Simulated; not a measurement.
**CH12O4Si4: molecular dynamics**

Aim: follow the molecule's vibrations and see whether its bonds hold. The start is relaxed first. Runs: 46 steps of 0.5 fs at constant energy, with velocities drawn for 700 K; 50 steps of 0.5 fs at constant energy, with velocities drawn for 100 K; 40 steps of 2 fs at constant energy, with velocities drawn for 50 K. SMILES of the start: CO[Si](O[SiH3])(O[SiH3])O[SiH3].

Method: RKS B3LYP/STO-3G.

**1. The system as given**

Bond lengths (14 of 20 bonds, heavy atoms first): Si1–O2 1.680 Å, O2–Si3 1.680 Å, Si1–O7 1.680 Å, O7–Si8 1.680 Å, Si1–O12 1.679 Å, O12–C13 1.420 Å, Si1–O17 1.679 Å, O17–Si18 1.680 Å, Si3–H4 1.460 Å, Si3–H5 1.460 Å, Si3–H6 1.460 Å, Si8–H9 1.460 Å, Si8–H10 1.460 Å, Si8–H11 1.460 Å. Angles (14 of 34 angles, heavy atoms first): Si1–O2–Si3 125.0°, O2–Si1–O7 109.4°, O2–Si1–O12 109.5°, O2–Si1–O17 109.5°, O7–Si1–O12 109.5°, O7–Si1–O17 109.5°, O12–Si1–O17 109.5°, Si1–O7–Si8 125.0°, Si1–O12–C13 125.0°, Si1–O17–Si18 125.0°, O2–Si3–H4 109.5°, O2–Si3–H5 109.5°, O2–Si3–H6 109.5°, O7–Si8–H9 109.5°.

Its coordinates follow in the input file.

**2. Relaxing the start**

input.yaml reads:

```yaml
crystal:
  periodic: [false, false, false]
  atoms:
    - { symbol: Si, position_ang: [0.0, 0.0, 0.0] }
    - { symbol: O, position_ang: [0.0, 0.0, 1.68] }
    - { symbol: Si, position_ang: [-1.3147, -0.4067, 2.6436] }
    - { symbol: H, position_ang: [-2.239, -1.2403, 1.8804] }
    - { symbol: H, position_ang: [-0.8506, -1.1432, 3.8157] }
    - { symbol: H, position_ang: [-1.9987, 0.8095, 3.0733] }
    - { symbol: O, position_ang: [1.5842, 0.0, -0.5594] }
    - { symbol: Si, position_ang: [2.4906, -1.3762, -0.8866] }
    - { symbol: H, position_ang: [1.6598, -2.3521, -1.5857] }
    - { symbol: H, position_ang: [3.6318, -1.0202, -1.7249] }
    - { symbol: H, position_ang: [2.9691, -1.9538, 0.366] }
    - { symbol: O, position_ang: [-0.7913, 1.3709, -0.5594] }
    - { symbol: C, position_ang: [-2.1512, 1.4177, -0.9653] }
    - { symbol: H, position_ang: [-2.7687, 0.8215, -0.2614] }
    - { symbol: H, position_ang: [-2.5023, 2.4707, -0.9639] }
    - { symbol: H, position_ang: [-2.2473, 0.9975, -1.9882] }
    - { symbol: O, position_ang: [-0.7913, -1.3709, -0.5594] }
    - { symbol: Si, position_ang: [-1.673, -2.4329, 0.3983] }
    - { symbol: H, position_ang: [-1.2634, -2.287, 1.792] }
    - { symbol: H, position_ang: [-3.0964, -2.1323, 0.2761] }
    - { symbol: H, position_ang: [-1.4264, -3.8036, -0.0398] }
basis:
  gaussian: { orbitals: STO-3G }
hamiltonian:
  xc: b3lyp
relax:
  f_tol: 0.02
  max_steps: 40
output:
  orbitals: {}
```

Launch:

```console
dft run input.yaml --threads 1 --pin off --max-ram 2048MiB --backend cpu --events-out ev --progress --plain --runs-dir out
```

What it wrote (excerpt; [...] marks lines left out):

```text
Warning: RAYON_NUM_THREADS=1 ignored (pool sized by the plan → 1); use --threads N
[...]
Functional definition: B3LYP
[...]
1019 factors; integrals over basis functions are off by at most 1.3e-5 eV
[...]
mean field -40440.72836431 eV, -1486.1693556781 hartree, gradient 2.5e-5 eV, S^2 0.000000; 0 other end points of the search recorded, 0 dependent functions left out
[...]
reference -40440.72864413 eV, -1486.1693659613 hartree; 53, 53 occupied and 20, 20 virtual orbitals, 1019 factors
relax step   1: F+E_penalty+E_count = -40440.72836431 eV  Δ(F+E_penalty+E_count) = +0.000e0 eV  max|allowed force component| = 3.481e0 eV/Å  Δτ_max = 0.0000 Å  (25 SCF iters, accepted)
[...]
relax step   6: F+E_penalty+E_count = -40443.28873859 eV  Δ(F+E_penalty+E_count) = -6.848e-2 eV  max|allowed force component| = 2.406e-1 eV/Å  Δτ_max = 0.1997 Å  (26 SCF iters, accepted)
[...]
relax step  11: F+E_penalty+E_count = -40443.37578784 eV  Δ(F+E_penalty+E_count) = -1.378e-2 eV  max|allowed force component| = 6.780e-2 eV/Å  Δτ_max = 0.0999 Å  (26 SCF iters, accepted)
[...]
relax step  16: F+E_penalty+E_count = -40443.46582106 eV  Δ(F+E_penalty+E_count) = -1.271e-2 eV  max|allowed force component| = 1.238e-1 eV/Å  Δτ_max = 0.1999 Å  (26 SCF iters, accepted)
[...]
relax step  21: F+E_penalty+E_count = -40443.50629194 eV  Δ(F+E_penalty+E_count) = -1.512e-3 eV  max|allowed force component| = 4.443e-1 eV/Å  Δτ_max = 0.1952 Å  (26 SCF iters, accepted)
relax step  22: F+E_penalty+E_count = -40443.52199960 eV  Δ(F+E_penalty+E_count) = -1.571e-2 eV  max|allowed force component| = 1.409e-1 eV/Å  Δτ_max = 0.0810 Å  (26 SCF iters, accepted)
```

**3. The output, continued: start relaxed**

Output, continued:

```text
relax step  23: F+E_penalty+E_count = -40443.53261201 eV  Δ(F+E_penalty+E_count) = -1.061e-2 eV  max|allowed force component| = 6.592e-2 eV/Å  Δτ_max = 0.1517 Å  (26 SCF iters, accepted)
relax step  24: F+E_penalty+E_count = -40443.53497235 eV  Δ(F+E_penalty+E_count) = -2.360e-3 eV  max|allowed force component| = 4.718e-1 eV/Å  Δτ_max = 0.1952 Å  (26 SCF iters, accepted)
relax step  25: F+E_penalty+E_count = -40443.54254488 eV  Δ(F+E_penalty+E_count) = -7.573e-3 eV  max|allowed force component| = 1.377e-1 eV/Å  Δτ_max = 0.0258 Å  (27 SCF iters, accepted)
relax step  26: F+E_penalty+E_count = -40443.54801380 eV  Δ(F+E_penalty+E_count) = -5.469e-3 eV  max|allowed force component| = 2.115e-2 eV/Å  Δτ_max = 0.0885 Å  (25 SCF iters, accepted)
relax step  27: F+E_penalty+E_count = -40443.55187231 eV  Δ(F+E_penalty+E_count) = -3.859e-3 eV  max|allowed force component| = 1.617e-1 eV/Å  Δτ_max = 0.1958 Å  (26 SCF iters, accepted)
relax step  28: F+E_penalty+E_count = -40443.55506187 eV  Δ(F+E_penalty+E_count) = -3.190e-3 eV  max|allowed force component| = 9.710e-2 eV/Å  Δτ_max = 0.0451 Å  (25 SCF iters, accepted)
relax step  29: F+E_penalty+E_count = -40443.55773033 eV  Δ(F+E_penalty+E_count) = -2.668e-3 eV  max|allowed force component| = 3.708e-2 eV/Å  Δτ_max = 0.0696 Å  (26 SCF iters, accepted)
relax step  30: F+E_penalty+E_count = -40443.56003561 eV  Δ(F+E_penalty+E_count) = -2.305e-3 eV  max|allowed force component| = 6.681e-2 eV/Å  Δτ_max = 0.1416 Å  (26 SCF iters, accepted)
[...]
these checks for a lower state are left out or cut short: starts, cluster_reference, orbital_swaps, neighbouring_geometries, increment
1026 factors; integrals over basis functions are off by at most 2.6e-5 eV
mean field evaluation 224: about -40443.5612 eV, gradient 3.7e-4 eV
mean field -40443.56116584 eV, -1486.2734592141 hartree, gradient 2.3e-5 eV, S^2 0.000000; 0 other end points of the search recorded, 0 dependent functions left out
the calculation of the forces begins
reference -40443.56145634 eV, -1486.2734698898 hartree; 53, 53 occupied and 20, 20 virtual orbitals, 1026 factors
relax step  31: F+E_penalty+E_count = -40443.56116584 eV  Δ(F+E_penalty+E_count) = -1.130e-3 eV  max|allowed force component| = 7.286e-2 eV/Å  Δτ_max = 0.1057 Å  (25 SCF iters, accepted)
these checks for a lower state are left out or cut short: starts, cluster_reference, orbital_swaps, neighbouring_geometries, increment
1026 factors; integrals over basis functions are off by at most 2.6e-5 eV
mean field -40443.56215124 eV, -1486.2734954269 hartree, gradient 2.4e-5 eV, S^2 0.000000; 0 other end points of the search recorded, 0 dependent functions left out
the calculation of the forces begins
reference -40443.56244200 eV, -1486.2735061123 hartree; 53, 53 occupied and 20, 20 virtual orbitals, 1026 factors
relax step  32: F+E_penalty+E_count = -40443.56215124 eV  Δ(F+E_penalty+E_count) = -9.854e-4 eV  max|allowed force component| = 4.954e-2 eV/Å  Δτ_max = 0.0349 Å  (26 SCF iters, accepted)
these checks for a lower state are left out or cut short: starts, cluster_reference, orbital_swaps, neighbouring_geometries, increment
1025 factors; integrals over basis functions are off by at most 3.5e-5 eV
mean field -40443.56295507 eV, -1486.2735249673 hartree, gradient 2.7e-5 eV, S^2 0.000000; 0 other end points of the search recorded, 0 dependent functions left out
the calculation of the forces begins
reference -40443.56324583 eV, -1486.2735356525 hartree; 53, 53 occupied and 20, 20 virtual orbitals, 1025 factors
relax step  33: F+E_penalty+E_count = -40443.56295507 eV  Δ(F+E_penalty+E_count) = -8.038e-4 eV  max|allowed force component| = 2.202e-2 eV/Å  Δτ_max = 0.0555 Å  (26 SCF iters, accepted)
these checks for a lower state are left out or cut short: starts, cluster_reference, orbital_swaps, neighbouring_geometries, increment
1024 factors; integrals over basis functions are off by at most 3.5e-5 eV
mean field -40443.56303148 eV, -1486.2735277753 hartree, gradient 2.6e-5 eV, S^2 0.000000; 0 other end points of the search recorded, 0 dependent functions left out
the calculation of the forces begins
reference -40443.56332205 eV, -1486.2735384536 hartree; 53, 53 occupied and 20, 20 virtual orbitals, 1024 factors
relax step  34: F+E_penalty+E_count = -40443.56303148 eV  Δ(F+E_penalty+E_count) = -7.641e-5 eV  max|allowed force component| = 2.921e-2 eV/Å  Δτ_max = 0.0510 Å  (26 SCF iters, accepted)
these checks for a lower state are left out or cut short: starts, cluster_reference, orbital_swaps, neighbouring_geometries, increment
1024 factors; integrals over basis functions are off by at most 3.5e-5 eV
mean field -40443.56328856 eV, -1486.2735372228 hartree, gradient 2.4e-5 eV, S^2 0.000000; 0 other end points of the search recorded, 0 dependent functions left out
the calculation of the forces begins
reference -40443.56357905 eV, -1486.2735478979 hartree; 53, 53 occupied and 20, 20 virtual orbitals, 1024 factors
relax step  35: F+E_penalty+E_count = -40443.56328856 eV  Δ(F+E_penalty+E_count) = -2.571e-4 eV  max|allowed force component| = 1.692e-2 eV/Å  Δτ_max = 0.0069 Å  (21 SCF iters, accepted)
1024 factors; integrals over basis functions are off by at most 3.5e-5 eV
mean field evaluation 256: about -40436.1231 eV, gradient 4.8e1 eV
mean field -40443.56328856 eV, -1486.2735372228 hartree, gradient 2.4e-5 eV, S^2 0.000000; 1 other end points of the search recorded, 0 dependent functions left out
the calculation of the forces begins
reference -40443.56357905 eV, -1486.2735478979 hartree; 53, 53 occupied and 20, 20 virtual orbitals, 1024 factors
Total energy: -40443.56357905 eV, -1486.2735478979 hartree
Atom 0 at    -0.516105    -0.534614     0.366113 Å, force     0.004945    -0.005169    -0.003443 eV/Å
Atom 1 at    -0.595728    -0.849570     2.003388 Å, force     0.004773     0.004453     0.004562 eV/Å
Atom 2 at    -1.144059     0.325369     3.098015 Å, force    -0.002888    -0.001843    -0.004029 eV/Å
Atom 3 at    -2.582603     0.494990     3.035778 Å, force     0.002500    -0.000344     0.000150 eV/Å
Atom 4 at    -0.796260    -0.165827     4.412988 Å, force    -0.000683     0.000570    -0.000992 eV/Å
Atom 5 at    -0.513759     1.615739     2.897761 Å, force    -0.000661    -0.001429     0.000785 eV/Å
Atom 6 at     0.971274     0.024573    -0.151829 Å, force     0.002917    -0.016917    -0.010928 eV/Å
Atom 7 at     1.990514    -0.998826    -1.045513 Å, force    -0.011482     0.010258     0.009187 eV/Å
Atom 8 at     1.471321    -1.279614    -2.370163 Å, force     0.003663     0.000544     0.006539 eV/Å
Atom 9 at     3.236853    -0.279370    -1.185732 Å, force     0.000259    -0.000569    -0.001273 eV/Å
Atom 10 at     2.255605    -2.257369    -0.375296 Å, force    -0.000853     0.002878    -0.004748 eV/Å
Atom 11 at    -1.692625     0.677872     0.120056 Å, force    -0.005921     0.003169     0.005299 eV/Å
Atom 12 at    -1.644956     1.273551    -1.212187 Å, force     0.004102    -0.000213    -0.007361 eV/Å
Atom 13 at    -1.950965     0.566487    -2.017255 Å, force     0.001022     0.001940     0.001316 eV/Å
Atom 14 at    -2.358156     2.122361    -1.227817 Å, force     0.000814    -0.001500    -0.000040 eV/Å
Atom 15 at    -0.640358     1.671464    -1.480324 Å, force    -0.002201    -0.000496     0.001285 eV/Å
Atom 16 at    -0.773493    -1.965164    -0.462116 Å, force    -0.000887     0.002223     0.007791 eV/Å
Atom 17 at    -1.675914    -3.227056     0.224996 Å, force    -0.001380     0.001558    -0.003816 eV/Å
Atom 18 at    -0.947957    -3.901877     1.281742 Å, force     0.000575     0.000379    -0.000800 eV/Å
Atom 19 at    -2.945460    -2.773473     0.759884 Å, force     0.001902     0.000096     0.000880 eV/Å
Atom 20 at    -1.925969    -4.171047    -0.841089 Å, force    -0.000518     0.000410    -0.000364 eV/Å
Dipole moment:    -0.027308    -0.036549    -0.094418 e Å
```

Run time: 6.5 min. Hardware: 1 thread of Intel Xeon Platinum 8259CL at 2.50GHz (Skylake/Cascade Lake), shared host; peak memory 0.26 GiB.

Relaxation path, one in 2:

| step | energy from step 1 (eV) | largest force component (eV/Å) |
| --- | --- | --- |
| 1 | 0.0000 | 3.4806 |
| 3 | -2.0691 | 0.6015 |
| 5 | -2.4919 | 0.1918 |
| 7 | -2.5982 | 0.2314 |
| 9x | -2.6049 | 0.8288 |
| 11 | -2.6474 | 0.0678 |
| 13 | -2.6834 | 0.2865 |
| 15 | -2.7248 | 0.0916 |
| 17 | -2.7404 | 0.4323 |
| 19 | -2.7672 | 0.0505 |
| 21 | -2.7779 | 0.4443 |
| 23 | -2.8042 | 0.0659 |
| 25 | -2.8142 | 0.1377 |
| 27 | -2.8235 | 0.1617 |
| 29 | -2.8294 | 0.0371 |
| 31 | -2.8328 | 0.0729 |
| 33 | -2.8346 | 0.0220 |
| 35 | -2.8349 | 0.0169 |

Step 1 is the start. 1 step was tried and not accepted (marked x).

After: Bond lengths (14 of 20 bonds, heavy atoms first): Si1–O2 1.669 Å, O2–Si3 1.697 Å, Si1–O7 1.671 Å, O7–Si8 1.698 Å, Si1–O12 1.707 Å, O12–C13 1.460 Å, Si1–O17 1.673 Å, O17–Si18 1.697 Å, Si3–H4 1.450 Å, Si3–H5 1.446 Å, Si3–H6 1.450 Å, Si8–H9 1.450 Å, Si8–H10 1.446 Å, Si8–H11 1.450 Å. Angles (14 of 34 angles, heavy atoms first): Si1–O2–Si3 121.2°, O2–Si1–O7 114.2°, O2–Si1–O12 104.0°, O2–Si1–O17 108.5°, O7–Si1–O12 109.3°, O7–Si1–O17 105.6°, O12–Si1–O17 115.5°, Si1–O7–Si8 119.7°, Si1–O12–C13 113.5°, Si1–O17–Si18 121.2°, O2–Si3–H4 112.0°, O2–Si3–H5 105.9°, O2–Si3–H6 112.7°, O7–Si8–H9 112.5°.

**4. Run 1**

46 steps of 0.5 fs at constant energy, with velocities drawn for 700 K, from the relaxed start.

input.yaml reads:

```yaml
crystal:
  periodic: [false, false, false]
  atoms:
    - { symbol: Si, position_ang: [-0.516105, -0.534614, 0.366113] }
    - { symbol: O, position_ang: [-0.595728, -0.84957, 2.003388] }
    - { symbol: Si, position_ang: [-1.144059, 0.325369, 3.098015] }
    - { symbol: H, position_ang: [-2.582603, 0.49499, 3.035778] }
    - { symbol: H, position_ang: [-0.79626, -0.165827, 4.412988] }
    - { symbol: H, position_ang: [-0.513759, 1.615739, 2.897761] }
    - { symbol: O, position_ang: [0.971274, 0.024573, -0.151829] }
    - { symbol: Si, position_ang: [1.990514, -0.998826, -1.045513] }
    - { symbol: H, position_ang: [1.471321, -1.279614, -2.370163] }
    - { symbol: H, position_ang: [3.236853, -0.27937, -1.185732] }
    - { symbol: H, position_ang: [2.255605, -2.257369, -0.375296] }
    - { symbol: O, position_ang: [-1.692625, 0.677872, 0.120056] }
    - { symbol: C, position_ang: [-1.644956, 1.273551, -1.212187] }
    - { symbol: H, position_ang: [-1.950965, 0.566487, -2.017255] }
    - { symbol: H, position_ang: [-2.358156, 2.122361, -1.227817] }
    - { symbol: H, position_ang: [-0.640358, 1.671464, -1.480324] }
    - { symbol: O, position_ang: [-0.773493, -1.965164, -0.462116] }
    - { symbol: Si, position_ang: [-1.675914, -3.227056, 0.224996] }
    - { symbol: H, position_ang: [-0.947957, -3.901877, 1.281742] }
    - { symbol: H, position_ang: [-2.94546, -2.773473, 0.759884] }
    - { symbol: H, position_ang: [-1.925969, -4.171047, -0.841089] }
basis:
  gaussian: { orbitals: STO-3G }
hamiltonian:
  xc: b3lyp
md:
  timestep: 0.5
  n_steps: 46
  ensemble: nve
  temperature: 700.0
  initial_velocities: maxwell_boltzmann
  seed: 742001
```

Launch:

```console
dft run input.yaml --threads 1 --pin off --max-ram 2048MiB --backend cpu --events-out ev --progress --plain --runs-dir out
```

What it wrote (excerpt; [...] marks lines left out):

```text
Warning: RAYON_NUM_THREADS=1 ignored (pool sized by the plan → 1); use --threads N
[...]
[... 1 set-up line as earlier in the session ...]
[...]
1022 factors; integrals over basis functions are off by at most 1.6e-5 eV
[...]
mean field -40443.56330954 eV, -1486.2735379939 hartree, gradient 3.0e-5 eV, S^2 0.000000; 0 other end points of the search recorded, 0 dependent functions left out
[...]
Atom 16 at    -0.785892    -1.910733    -0.476680 Å, force    -1.468282    -3.212832     0.076293 eV/Å
Atom 17 at    -1.690330    -3.281677     0.203481 Å, force     0.144971     0.175832    -1.102548 eV/Å
Atom 18 at    -1.092377    -3.936383     1.368056 Å, force     0.199028     0.319812    -0.390060 eV/Å
Atom 19 at    -3.049266    -2.941225     0.634121 Å, force     0.393876     0.226180    -0.223175 eV/Å
Atom 20 at    -1.830157    -4.285609    -0.893018 Å, force     0.261700     0.814500     0.778888 eV/Å
Dipole moment:    -0.263712    -0.014624     0.134633 e Å
```

Run time: 8.9 min. Hardware: 1 thread of Intel Xeon Platinum 8259CL at 2.50GHz (Skylake/Cascade Lake), shared host; peak memory 0.27 GiB.

**5. Frames and traces**

The trajectory, every 3 steps (energies from step 0):

| time (fs) | T (K) | potential energy change (meV/atom) | total energy change (meV/atom) |
| --- | --- | --- | --- |
| 0.0 | 700 | 0.0 | 0.00 |
| 1.5 | 538 | 19.2 | 0.31 |
| 3.0 | 371 | 39.0 | 0.51 |
| 4.5 | 398 | 35.5 | 0.21 |
| 6.0 | 353 | 40.9 | 0.27 |
| 7.5 | 247 | 53.4 | 0.43 |
| 9.0 | 252 | 52.8 | 0.43 |
| 10.5 | 366 | 39.3 | 0.25 |
| 12.0 | 427 | 32.2 | 0.29 |
| 13.5 | 447 | 29.8 | 0.26 |
| 15.0 | 423 | 32.7 | 0.31 |
| 16.5 | 401 | 35.4 | 0.40 |
| 18.0 | 453 | 29.2 | 0.28 |
| 19.5 | 454 | 29.0 | 0.21 |
| 21.0 | 331 | 43.4 | 0.31 |
| 22.5 | 215 | 57.3 | 0.53 |
| 23.0 | 222 | 56.4 | 0.51 |

time (fs), T (K) and a bar:
```
      0.0        700 ##############################
      1.0        620 #########################
      2.0        458 ###############
      3.0        371 #########
      4.0        385 ##########
      5.0        398 ###########
      6.0        353 ########
      7.0        277 ###
      8.0        231 #
      9.0        252 ##
     10.0        327 #######
     11.0        397 ###########
     12.0        427 #############
     13.0        441 ##############
     14.0        447 ##############
     15.0        423 #############
     16.0        398 ###########
     17.0        414 ############
     18.0        453 ##############
     19.0        467 ###############
     20.0        426 #############
     21.0        331 #######
     22.0        235 #
     23.0        222
```

[end of part 1 of 3]
